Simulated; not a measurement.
# TiH3: one candidate structure, part 2 of 2

Aim: relax TiH3 from this start, K3N type (P6_3/mcm, No. 193), and see where it ends.

DFT PBE, scalar-relativistic, plane waves, PAW. Earlier steps stand in the parts before.

## Step 4: The relaxation

Contents of input.yaml:

```yaml
crystal:
  lattice:
    - [3.8429840228, 0.0, 0.0]
    - [-1.9214920114, 3.3281217901, 0.0]
    - [0.0, 0.0, 5.3192617476]
  atoms:
    - { symbol: Ti, position: [0.0, 0.0, 0.0] }
    - { symbol: Ti, position: [0.0, 0.0, 0.5] }
    - { symbol: H, position: [0.3443310228, 0.0, 0.25] }
    - { symbol: H, position: [0.3443310228, 0.3443310228, 0.75] }
    - { symbol: H, position: [0.0, 0.3443310228, 0.25] }
    - { symbol: H, position: [0.6556689772, 0.0, 0.75] }
    - { symbol: H, position: [0.6556689772, 0.6556689772, 0.25] }
    - { symbol: H, position: [0.0, 0.6556689772, 0.75] }
basis:
  ecutwfc: 420
kpoints:
  mp_grid: { grid: [12, 12, 8] }
hamiltonian:
  xc: pbe
scf:
  occupations: { method: gaussian, width: 0.1 }
output:
  forces: true
  stress: true
  eigenvalues: true
relax:
  adjacent_minimum: "off"
  f_tol: 0.01
  max_steps: 80
  cell: { stress_tol: 0.05 }
```

Run with:

```bash
dft run input.yaml --threads 1 --pin off --max-ram 2560MiB --backend cpu --events-out ev --progress --plain --runs-dir out
```

Standard output:

```text
Warning: RAYON_NUM_THREADS=1 ignored (pool sized by the plan → 1); use --threads N
Engine: dft, aarch64-unknown-linux-gnu
Pseudopotentials: kind: paw
Pseudopotential: Ti, paw, valence charge 12, recommended cutoff 420 eV (normal), Ti.paw
Pseudopotential: H, paw, valence charge 1, recommended cutoff 420 eV (normal), H.paw
Functional definition: PBE
  parameter kappa = 0.804
  parameter beta = 0.06672455060314922
  exchange = pbe_x(kappa = kappa, mu = beta*pi^2/3)
  correlation = pbe_c(beta = beta)
Crystal: 8 atoms, lattice volume = 68.033 Å³
Basis set: ecut = 420 eV, 1313 PW (Γ), exchange–correlation on 54×54×72 points (8 copies of the dense FFT grid, shifted against one another)
Bands: 23, of which v1, the nominal top of the filled ones, is band 15 counted from 1 (14 counted from 0)
Symmetry: 24 space group operations
Space group: P63/mcm (ITA 193), of the structure as read, at distance tolerance 4.1e-5 Å
k-points: 95 of 1152
Non-local potential: Ti, projectors of the file, l = 0: 3, l = 1: 2, l = 2: 3, l = 3: 1
Non-local potential: H, projectors of the file, l = 0: 2, l = 1: 1
PAW form: soft (Blöchl's): semilocal exchange-correlation on the pseudo side does not see the compensation charge
PAW one-centre angular grid: Ti, 590 points (default); XC on 64 Gauss nodes
PAW one-centre angular grid: H, 110 points (default); XC on 64 Gauss nodes
Initial density: superposition of atomic densities (neutral atoms: chi_scale 0, normalization atom), corrected by the library's trained network
Initial wavefunctions: pseudopotential atomic-orbital guess
Functional: x = pbe(κ = 0.804, μ = 0.2195149727645171), c = pbe(β = 0.06672455060314922)
SCF iter   1: F=—  HF=-5092.881281 eV  |F-HF|=—  |Δ(HF+E_count)|=         —  Δρ=5.95e-3  dr2=1.16e-2  ethr=1.77e-3  ⟨swp⟩=5.1  Hψ=8926  notcnv=0
preconditioner: auto → Kerker (q_TF=auto, 2.380 Å⁻¹)  [metal: Δε(μ)=0.016 eV  Ē_g=5.259 eV  σ=0.100 eV  W_gap=0.09  n_scr=22 (ndim 8)  ℏωp=16.8 eV  f_vac=0.000  D(μ)=3.55/eV (n_scr^D=34)]
SCF iter   2: F=—  HF=-5092.882548 eV  |F-HF|=—  |Δ(HF+E_count)|=   1.27e-3  Δρ=3.26e-3  dr2=3.51e-3  ethr=3.86e-5  ⟨swp⟩=1.5  Hψ=3177  notcnv=0
SCF iter   3: F=—  HF=-5092.883840 eV  |F-HF|=—  |Δ(HF+E_count)|=   1.29e-3  Δρ=6.50e-4  dr2=2.22e-4  ethr=1.17e-5  ⟨swp⟩=2.5  Hψ=2788  notcnv=0
SCF iter   4: F=—  HF=-5092.883963 eV  |F-HF|=—  |Δ(HF+E_count)|=   1.23e-4  Δρ=1.21e-4  dr2=1.02e-5  ethr=7.41e-7  ⟨swp⟩=2.4  Hψ=2672  notcnv=0
SCF iter   5: F=—  HF=-5092.884032 eV  |F-HF|=—  |Δ(HF+E_count)|=   6.87e-5  Δρ=2.76e-5  dr2=6.16e-7  ethr=3.39e-8  ⟨swp⟩=2.0  Hψ=2717  notcnv=0
SCF iter   6: F=-5092.884033 eV  HF=-5092.884033 eV  |F-HF|=1.94e-8  |Δ(HF+E_count)|=   3.52e-7  Δρ=9.95e-6  dr2=5.61e-8  ethr=3.33e-10  ⟨swp⟩=7.0  Hψ=9055  notcnv=0
SCF 1 converged in 6 iterations: F = -5092.884033 eV  dr2 = 5.61e-8
relax step   1: F+E_penalty+E_count = -5092.88403255 eV  Δ(F+E_penalty+E_count) = +0.000e0 eV  max|allowed force component| = 1.253e-2 eV/Å  Δτ_max = 0.0000 Å  P = -0.058 GPa  Ω = 68.033 Å³  (6 SCF iters, dr2 threshold 1.00e-7 eV, accepted)
Crystal: 8 atoms, lattice volume = 66.996 Å³
Basis set: ecut = 420 eV, 1277 PW (Γ), exchange–correlation on 54×54×72 points (8 copies of the dense FFT grid, shifted against one another)
Initial density: handed on by an earlier stage of this run
Initial wavefunctions: those handed on with the density
iter 1 solved again at ethr=2.00e-6 eV; its pass at ethr=3.10e-3 eV (dr2=6.00e-4 eV) is discarded
SCF iter   1: F=—  HF=-5092.891870 eV  |F-HF|=—  |Δ(HF+E_count)|=         —  Δρ=1.06e-3  dr2=5.55e-4  ethr=2.00e-6  ⟨swp⟩=2.0  Hψ=11412  notcnv=0
preconditioner: auto → Kerker (q_TF=auto, 2.386 Å⁻¹)  [metal: Δε(μ)=0.003 eV  Ē_g=5.262 eV  σ=0.100 eV  W_gap=0.02  n_scr=22 (ndim 8)  ℏωp=17.0 eV  f_vac=0.000  D(μ)=3.61/eV (n_scr^D=34)]
SCF iter   2: F=—  HF=-5092.891887 eV  |F-HF|=—  |Δ(HF+E_count)|=   1.70e-5  Δρ=6.05e-4  dr2=1.91e-4  ethr=1.85e-6  ⟨swp⟩=1.0  Hψ=2185  notcnv=0
SCF iter   3: F=—  HF=-5092.891857 eV  |F-HF|=—  |Δ(HF+E_count)|=   2.99e-5  Δρ=5.38e-5  dr2=2.57e-6  ethr=6.38e-7  ⟨swp⟩=2.0  Hψ=2801  notcnv=0
iter 4 did not close the SCF: its close was put off for the readings that it lacked (scf_convergence_deferred on its scf_iter line)
SCF iter   4: F=-5092.891857 eV  HF=-5092.891857 eV  |F-HF|=8.84e-8  |Δ(HF+E_count)|=   1.73e-7  Δρ=2.26e-5  dr2=3.47e-7  ethr=8.56e-9  ⟨swp⟩=2.3  Hψ=2940  notcnv=0
iter 5 did not close the SCF: its close was put off for the readings that it lacked (scf_convergence_deferred on its scf_iter line)
SCF iter   5: F=-5092.891857 eV  HF=-5092.891857 eV  |F-HF|=8.06e-9  |Δ(HF+E_count)|=   1.26e-7  Δρ=4.13e-6  dr2=8.24e-9  ethr=1.16e-9  ⟨swp⟩=2.4  Hψ=2812  notcnv=0
SCF iter   6: F=-5092.891857 eV  HF=-5092.891857 eV  |F-HF|=1.79e-10  |Δ(HF+E_count)|=   8.77e-9  Δρ=8.98e-7  dr2=4.01e-10  ethr=2.75e-11  ⟨swp⟩=1.7  Hψ=5505  notcnv=0
SCF 2 converged in 6 iterations: F = -5092.891857 eV  dr2 = 4.01e-10
relax step   2: F+E_penalty+E_count = -5092.89185748 eV  Δ(F+E_penalty+E_count) = -7.825e-3 eV  max|allowed force component| = 8.745e-3 eV/Å  Δτ_max = 0.0042 Å  P = -0.175 GPa  Ω = 66.996 Å³  energy of the carried Pulay correction = +1.222e-3 eV  (6 SCF iters, dr2 threshold 8.00e-7 eV, accepted)
Crystal: 8 atoms, lattice volume = 61.492 Å³
Basis set: ecut = 420 eV, 1171 PW (Γ), exchange–correlation on 54×54×72 points (8 copies of the dense FFT grid, shifted against one another)
iter 1 solved again at ethr=3.81e-5 eV; its pass at ethr=3.10e-3 eV (dr2=1.14e-2 eV) is discarded
SCF iter   1: F=—  HF=-5092.892668 eV  |F-HF|=—  |Δ(HF+E_count)|=         —  Δρ=5.43e-3  dr2=1.19e-2  ethr=3.81e-5  ⟨swp⟩=1.5  Hψ=11849  notcnv=0
preconditioner: auto → Kerker (q_TF=auto, 2.421 Å⁻¹)  [metal: Δε(μ)=0.015 eV  Ē_g=5.498 eV  σ=0.100 eV  W_gap=0.08  n_scr=22 (ndim 8)  ℏωp=17.7 eV  f_vac=0.000  D(μ)=4.33/eV (n_scr^D=42)]
SCF iter   2: F=—  HF=-5092.891853 eV  |F-HF|=—  |Δ(HF+E_count)|=   8.14e-4  Δρ=3.10e-3  dr2=4.04e-3  ethr=3.81e-5  ⟨swp⟩=1.0  Hψ=2185  notcnv=0
SCF iter   3: F=—  HF=-5092.891469 eV  |F-HF|=—  |Δ(HF+E_count)|=   3.84e-4  Δρ=2.47e-4  dr2=3.37e-5  ethr=1.35e-5  ⟨swp⟩=2.0  Hψ=2776  notcnv=0
SCF iter   4: F=—  HF=-5092.891559 eV  |F-HF|=—  |Δ(HF+E_count)|=   8.99e-5  Δρ=7.33e-5  dr2=2.51e-6  ethr=1.12e-7  ⟨swp⟩=2.3  Hψ=2963  notcnv=0
iter 5 did not close the SCF: its close was put off for the readings that it lacked (scf_convergence_deferred on its scf_iter line)
SCF iter   5: F=-5092.891560 eV  HF=-5092.891560 eV  |F-HF|=1.82e-8  |Δ(HF+E_count)|=   9.99e-7  Δρ=1.33e-5  dr2=1.25e-7  ethr=8.36e-9  ⟨swp⟩=2.1  Hψ=3057  notcnv=0
SCF iter   6: F=-5092.891560 eV  HF=-5092.891560 eV  |F-HF|=4.20e-10  |Δ(HF+E_count)|=   3.75e-8  Δρ=4.47e-6  dr2=9.22e-9  ethr=4.15e-10  ⟨swp⟩=2.0  Hψ=6859  notcnv=0
SCF 3 converged in 6 iterations: F = -5092.891560 eV  dr2 = 9.22e-9
relax step   3: F+E_penalty+E_count = -5092.89155996 eV  Δ(F+E_penalty+E_count) = +2.975e-4 eV  max|allowed force component| = 1.212e-3 eV/Å  Δτ_max = 0.0358 Å  P = +1.043 GPa  Ω = 61.492 Å³  energy of the carried Pulay correction = +8.038e-3 eV  (6 SCF iters, dr2 threshold 6.27e-7 eV, rejected (line search))
[... 14 lines left out ...]
relax step   4: F+E_penalty+E_count = -5092.89910813 eV  Δ(F+E_penalty+E_count) = -7.251e-3 eV  max|allowed force component| = 5.023e-4 eV/Å  Δτ_max = 0.0032 Å  P = -0.257 GPa  Ω = 65.691 Å³  energy of the carried Pulay correction = +2.787e-3 eV  (8 SCF iters, accepted)
[... 12 lines left out ...]
relax step   5: F+E_penalty+E_count = -5092.90145013 eV  Δ(F+E_penalty+E_count) = -2.342e-3 eV  max|allowed force component| = 3.107e-3 eV/Å  Δτ_max = 0.0083 Å  P = +0.076 GPa  Ω = 64.595 Å³  energy of the carried Pulay correction = +4.126e-3 eV  (6 SCF iters, dr2 threshold 2.25e-7 eV, accepted)
[... 12 lines left out ...]
relax step   6: F+E_penalty+E_count = -5092.90134601 eV  Δ(F+E_penalty+E_count) = +1.041e-4 eV  max|allowed force component| = 5.819e-3 eV/Å  Δτ_max = 0.0011 Å  P = -0.076 GPa  Ω = 64.673 Å³  energy of the carried Pulay correction = +4.030e-3 eV  (6 SCF iters, dr2 threshold 3.51e-8 eV, rejected (line search))
[... 10 lines left out ...]
relax step   7: F+E_penalty+E_count = -5092.90140845 eV  Δ(F+E_penalty+E_count) = +4.168e-5 eV  max|allowed force component| = 1.680e-4 eV/Å  Δτ_max = 0.0001 Å  P = +0.012 GPa  Ω = 64.639 Å³  energy of the carried Pulay correction = +4.071e-3 eV  (6 SCF iters, accepted)
Basis set: ecut = 420 eV, 1255 PW (Γ), exchange–correlation on 50×50×80 points (8 copies of the dense FFT grid, shifted against one another)
Initial wavefunctions: pseudopotential atomic-orbital guess (no wavefunctions were taken with the density)
iter 1 solved again at ethr=1.96e-8 eV; its pass at ethr=3.10e-3 eV (dr2=5.89e-6 eV) is discarded
SCF iter   1: F=—  HF=-5092.897828 eV  |F-HF|=—  |Δ(HF+E_count)|=         —  Δρ=2.31e-4  dr2=2.89e-6  ethr=1.96e-8  ⟨swp⟩=2.5  Hψ=14067  notcnv=0
preconditioner: auto → Kerker (q_TF=auto, 2.401 Å⁻¹)  [metal: Δε(μ)=0.030 eV  Ē_g=5.336 eV  σ=0.100 eV  W_gap=0.17  n_scr=22 (ndim 8)  ℏωp=17.3 eV  f_vac=0.000  D(μ)=3.76/eV (n_scr^D=34)]
SCF iter   2: F=—  HF=-5092.897885 eV  |F-HF|=—  |Δ(HF+E_count)|=   5.71e-5  Δρ=1.21e-4  dr2=7.70e-7  ethr=9.65e-9  ⟨swp⟩=2.0  Hψ=2705  notcnv=0
SCF iter   3: F=—  HF=-5092.897913 eV  |F-HF|=—  |Δ(HF+E_count)|=   2.77e-5  Δρ=5.49e-6  dr2=3.52e-9  ethr=2.57e-9  ⟨swp⟩=2.0  Hψ=2833  notcnv=0
SCF iter   4: F=—  HF=-5092.897913 eV  |F-HF|=—  |Δ(HF+E_count)|=   1.64e-8  Δρ=8.69e-7  dr2=1.88e-10  ethr=1.17e-11  ⟨swp⟩=2.6  Hψ=3428  notcnv=0
iter 5 did not close the SCF: its close was put off for the readings that it lacked (scf_convergence_deferred on its scf_iter line)
SCF iter   5: F=-5092.897913 eV  HF=-5092.897913 eV  |F-HF|=1.82e-12  |Δ(HF+E_count)|=   2.41e-9  Δρ=1.32e-7  dr2=1.27e-11  ethr=1.00e-12  ⟨swp⟩=2.1  Hψ=2763  notcnv=0
SCF iter   6: F=-5092.897913 eV  HF=-5092.897913 eV  |F-HF|=0.00e0  |Δ(HF+E_count)|=  5.46e-12  Δρ=3.64e-8  dr2=5.85e-13  ethr=1.00e-12  ⟨swp⟩=2.0  Hψ=6185  notcnv=0
SCF 8 converged in 6 iterations: F = -5092.897913 eV  dr2 = 5.85e-13
relax step   8: F+E_penalty+E_count = -5092.89791311 eV  Δ(F+E_penalty+E_count) = +3.495e-3 eV  max|allowed force component| = 5.043e-4 eV/Å  Δτ_max = 0.0000 Å  P = -0.015 GPa  Ω = 64.639 Å³  stress off target by 2.89e-2 GPa  SCF on the basis re-selected at this cell (its energy is not comparable with the rows above)  (6 SCF iters)
basis re-selected at this cell: Δ(F+E_penalty+E_count) = +3.495e-3 eV, ΔP = -0.027 GPa vs the last step (what re-selecting the basis moved, of the pressure what is left beyond the Pulay correction that the steps carried, after the strain that the cell walked since its last selection, with what the two solves' SCF thresholds leave and, on support functions, any second-order correction that the steps lacked; it is no measure of the basis error at this ecutwfc). The dense FFT grid was sized anew with the basis: this SCF ran on 25×25×40 points, the steps before it on 27×27×36, so part of this shift can come from that change (see relax.cell in the input reference). This SCF's stress stands 2.89e-2 GPa from its target on what of the cell is left free (relax.cell.stress_tol is 5.00e-2 GPa) and its largest allowed force component is 5.04e-4 eV/Å (relax.f_tol is 1.00e-2 eV/Å): within both
SCF converged after 6 iterations
Free energy (F): -5092.897913 eV
Harris-Foulkes:  -5092.897913 eV  (|F-HF|=0.00e0)
Internal energy: -5092.879089 eV  (E = F + TS)
E sigma→0 (E₀):  -5092.888501 eV
Entropy (-TS):   -0.018824 eV (-2.353 meV/atom)
Fermi energy:    7.199698 eV
--- Per-component energies (eV) ---
  E_band       = -467.093647
  E_kinetic    = 624.484488
  E_local      = -2282.412887  (includes V_loc(G=0)·N_el)
  E_nonlocal   = 22.590121
  E_hartree    = 912.333398
  E_xc         = -248.470550
  E_vxc        = -313.165309  (∫ρ·V_xc dr)
  E_paw        = -2096.856069  (= ΣΔE_a)
  E_vpaw       = -343.249995  (= ΣTr[D̂ρ^β])
  E_aug_tail   = -0.006883  (compensation charges beyond the density's cutoff)
  E_ewald      = -2024.540708
  E_smearing   = -0.018824  (= −TS)
  E_closure    = 0.000000  (closes the sum)
  Σ components = -5092.897913   (vs F -5092.897913, Δ=0.00e0)
--- Forces (eV/Å), atoms counted from 1 ---
  atom   1  Ti     0.00000000     0.00000000     0.00000000
  atom   2  Ti     0.00000000     0.00000000    -0.00000000
  atom   3  H      0.00050434     0.00000000     0.00000000
  atom   4  H      0.00025217     0.00043677     0.00000000
  atom   5  H     -0.00025217     0.00043677     0.00000000
  atom   6  H     -0.00050434     0.00000000     0.00000000
  atom   7  H     -0.00025217    -0.00043677     0.00000000
  atom   8  H      0.00025217    -0.00043677     0.00000000
  max |Σ_I F_I| component: 5.96e-19 eV/Å
--- Stress (GPa, compression-positive) ---
       -0.028890       0.000000       0.000000
       -0.000000      -0.028890       0.000000
        0.000000       0.000000       0.012214
  P = ⅓ Tr σ = -0.0152 GPa (-0.152 kbar)
--- Band table (eV; the first three rows and the last of 95) ---
  k-point 0: bands = ["-50.2132", "-50.1207", "-26.5716", "-26.5716", "-26.5315", "-26.4849", "-26.4849", "-25.8276", "-1.8325", "1.3081", "4.1074", "4.1074", "5.9677", "6.1374", "7.1297", "7.1297", "7.8689", "7.8689", "8.2409", "8.2409", "9.3831", "9.3831", "12.4124"]
  k-point 1: bands = ["-50.2098", "-50.1243", "-26.5684", "-26.5684", "-26.5057", "-26.4882", "-26.4882", "-25.8555", "-1.7480", "1.1069", "4.1825", "4.1825", "6.0467", "6.3179", "7.1746", "7.1746", "7.3344", "7.3344", "8.3768", "8.3768", "9.7597", "9.7597", "12.3704"]
  k-point 2: bands = ["-50.1998", "-50.1344", "-26.5590", "-26.5590", "-26.4977", "-26.4977", "-26.4319", "-25.9344", "-1.4996", "0.6126", "4.4055", "4.4055", "6.2666", "6.5856", "6.5856", "6.6863", "7.3053", "7.3053", "8.2722", "8.2722", "10.5583", "10.5583", "12.3791"]
  k-point 94: bands = ["-50.1637", "-50.1637", "-26.5571", "-26.5571", "-26.5571", "-26.5571", "-26.1784", "-26.1784", "2.4560", "2.4560", "2.4560", "2.4560", "3.6504", "3.6504", "7.7350", "7.7350", "7.7350", "7.7350", "8.7419", "8.7419", "10.2436", "10.2436", "10.2436"]
--- Relaxed structure (7 steps of the walk, 5 accepted, 1 SCFs on fresh bases) ---
  F+E_penalty+E_count = -5092.89791311 eV   max|allowed force component| = 5.043e-4 eV/Å   (the final SCF, on the basis selected at the relaxed cell)
  cell:  # Å, volume = 64.6391 Å³
    - [3.713124686457036, 0.0, 0.0]
    - [-1.856562343228518, 3.2156603058909217, 0.0]
    - [0.0, 0.0, 5.413591879196779]
  atoms:
    - { symbol: Ti, position: [5.498014976318407e-21, -3.308601370024972e-20, -3.6215554592641327e-35] }
    - { symbol: Ti, position: [5.498014976318395e-21, -3.308601370024974e-20, 0.5] }
    - { symbol: H, position: [0.34843303009893184, -3.308601370024974e-20, 0.25] }
    - { symbol: H, position: [0.34843303009893184, 0.34843303009893184, 0.7500000000000001] }
    - { symbol: H, position: [0.0, 0.34843303009893184, 0.25] }
    - { symbol: H, position: [0.6515669699010681, -3.308601370024974e-20, 0.7500000000000001] }
    - { symbol: H, position: [0.6515669699010682, 0.6515669699010682, 0.25] }
    - { symbol: H, position: [5.551115123125783e-17, 0.6515669699010682, 0.7500000000000001] }
```

It took 58 s on 1 thread of Arm Neoverse V2, shared host; peak memory 0.41 GiB.

Step by step:

```
step  E - E(step 1) (eV/cell)  largest force component (eV/Å)  pressure (GPa)  volume (Å³)
   1                   0.0000                          0.0125           -0.06        68.03
   2                  -0.0078                          0.0087           -0.17        67.00
   3                  -0.0075                          0.0012            1.04        61.49
   4                  -0.0151                          0.0005           -0.26        65.69
   5                  -0.0174                          0.0031            0.08        64.60
   6                  -0.0173                          0.0058           -0.08        64.67
   7                  -0.0174                          0.0002            0.01        64.64
   8                  -0.0139                          0.0005           -0.02        64.64
```

Step 1 is the start. Step 8 repeats the geometry before it on a plane-wave basis chosen anew for that cell, so its energy need not be comparable with the rows above. Steps 3, 6 were tried and not accepted.

|  | before | after | change |
| --- | --- | --- | --- |
| a (Å) | 3.843 | 3.713 | -3.4 % |
| b (Å) | 3.843 | 3.713 | -3.4 % |
| c (Å) | 5.319 | 5.414 | +1.8 % |
| volume (Å³/atom) | 8.50 | 8.08 | -5.0 % |
| shortest distance (Å) | 1.876 | 1.872 | -0.2 % |
| space group (0.01 Å) | P6_3/mcm | P6_3/mcm | same |

The run keeps the 24 symmetry operations of the start, so it could not have lowered the symmetry.

## Step 5: Results

This closing draws on all 2 parts. Changes of volume or cell count from the first structure of part 1.

Formation energies count from the elements, computed with the same settings in runs not shown here.

```
                          quantity                                                                       value
                              cell  a = 3.713 Å, b = 3.713 Å, c = 5.414 Å, α = 90.00°, β = 90.00°, γ = 120.00°
                       space group                                                          P6_3/mcm (No. 193)
                            volume                                                                8.08 Å³/atom
                   gap on the mesh                                                                none (metal)
formation energy from the elements                                                              +0.210 eV/atom
```

In words: The space group stayed P6_3/mcm, and from the first guess the volume went from 11.03 to 8.08 Å³/atom. The formation energy of +0.21 eV/atom is positive, so the elements lie lower than this structure; another structure of the compound can lie lower.
